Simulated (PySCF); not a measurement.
# CAM-B3LYP/6-31G run of AlGeH4F (SMILES [F][GeH2][AlH2])

What is the vertical ionisation energy of AlGeH4F at CAM-B3LYP/6-31G? Input form: a Python script.

The results are computed with PySCF 2.14.0.

### Step 1. Starting point

The species is AlGeH4F (7 atoms), meant as a singlet with charge 0. SMILES: `[F][GeH2][AlH2]`. The coordinates come from a PBE0-D4/def2-TZVP relaxation.

Bond lengths: F1–Ge2 1.758 Å, Ge2–Al3 2.493 Å, Ge2–H4 1.545 Å, Ge2–H5 1.546 Å, Al3–H6 1.587 Å, Al3–H7 1.583 Å. Angles: F1–Ge2–Al3 108.2°, F1–Ge2–H4 104.5°, F1–Ge2–H5 104.5°, Al3–Ge2–H4 115.6°, Al3–Ge2–H5 115.7°, Ge2–Al3–H6 118.2°, Ge2–Al3–H7 120.5°, H4–Ge2–H5 107.3°, H6–Al3–H7 121.3°.

### Step 2. A single-point energy at CAM-B3LYP/6-31G

The input, calc.py:

```python
from pyscf import gto, dft

mol = gto.Mole()
mol.atom = '''
F     -4.212577     0.161005     0.422354
Ge    -1.406145    -0.571831    -1.196575
Al     2.229499     0.701277     1.516883
H     -1.617795    -3.428152    -1.767839
H     -1.641038     0.842251    -3.741469
H      5.003428     0.235271     0.477723
H      1.760280     1.931489     4.202373
'''
mol.charge = 0
mol.unit = 'bohr'
mol.verbose = 3
mol.max_memory = 1860
mol.basis = '6-31g'
mol.build()

myscf = dft.RKS(mol, xc='cam-b3lyp')
myscf.grids.level = 4
myscf.conv_tol = 1e-10
myscf.kernel()
if not myscf.converged:
    myscf = myscf.newton().run(myscf.mo_coeff, myscf.mo_occ)

etot = myscf.e_tot
print('E = %.10f Eh' % etot)
```

Launch:

```console
$ OMP_NUM_THREADS=1 python calc.py
```

Standard output:

```text
converged SCF energy = -2421.36811218483
E = -2421.3681121848 Eh
```

It took 17 s on 1 thread of Arm Neoverse V1, shared host; peak memory 0.33 GiB.

### Step 3. The doublet cation

The input, calc.py:

```python
from pyscf import gto, dft

mol = gto.Mole()
mol.atom = '''
F       -2.229200       0.085200       0.223500
Ge      -0.744100      -0.302600      -0.633200
Al       1.179800       0.371100       0.802700
H       -0.856100      -1.814100      -0.935500
H       -0.868400       0.445700      -1.979900
H        2.647700       0.124500       0.252800
H        0.931500       1.022100       2.223800
'''
mol.charge = 1
mol.basis = '6-31g'
mol.max_memory = 1860
mol.verbose = 3
mol.spin = 1
mol.build()

mf = dft.UKS(mol)
mf.xc = 'cam-b3lyp'
mf.grids.level = 4
mf.conv_tol = 1e-10
mf.kernel()
if not mf.converged:
    mf = mf.newton().run(mf.mo_coeff, mf.mo_occ)

energy = mf.e_tot
print('E(%s) = %.9f' % ('CAM-B3LYP', energy))
```

Launch:

```console
$ OMP_NUM_THREADS=1 python calc.py
```

Standard output:

```text
converged SCF energy = -2420.99914730477  <S^2> = 0.75569629  2S+1 = 2.0056882
E(CAM-B3LYP) = -2420.999147305
```

It took 29 s on 1 thread of Arm Neoverse V1, shared host; peak memory 0.34 GiB.

### Step 4. Outcome

At CAM-B3LYP/6-31G:

```
                                          quantity           value
                     singlet AlGeH4F: total energy  -2421.36811 Eh
                    singlet AlGeH4F: dipole moment          2.98 D
                      singlet AlGeH4F: HOMO energy        -8.98 eV
                      singlet AlGeH4F: LUMO energy        -1.48 eV
                    singlet AlGeH4F: HOMO–LUMO gap         7.51 eV
                      doublet cation: total energy  -2420.99915 Eh
doublet cation: HOMO energy (highest over α and β)       -15.88 eV
 doublet cation: LUMO energy (lowest over α and β)       -11.10 eV
                              doublet cation: ⟨S²⟩           0.756
vertical ionisation energy (to the doublet cation)       10.040 eV
```

In words: The vertical ionisation energy comes to 10.04 eV (232 kcal/mol). −ε(HOMO) before ionisation, 8.98 eV, is 1.06 eV below this ionisation energy. Mulliken charges (singlet AlGeH4F) run from -0.47 on F1 to +0.50 on Ge2. Mulliken charges (doublet cation) run from -0.33 on F1 to +0.65 on Al3; they depend strongly on the basis.
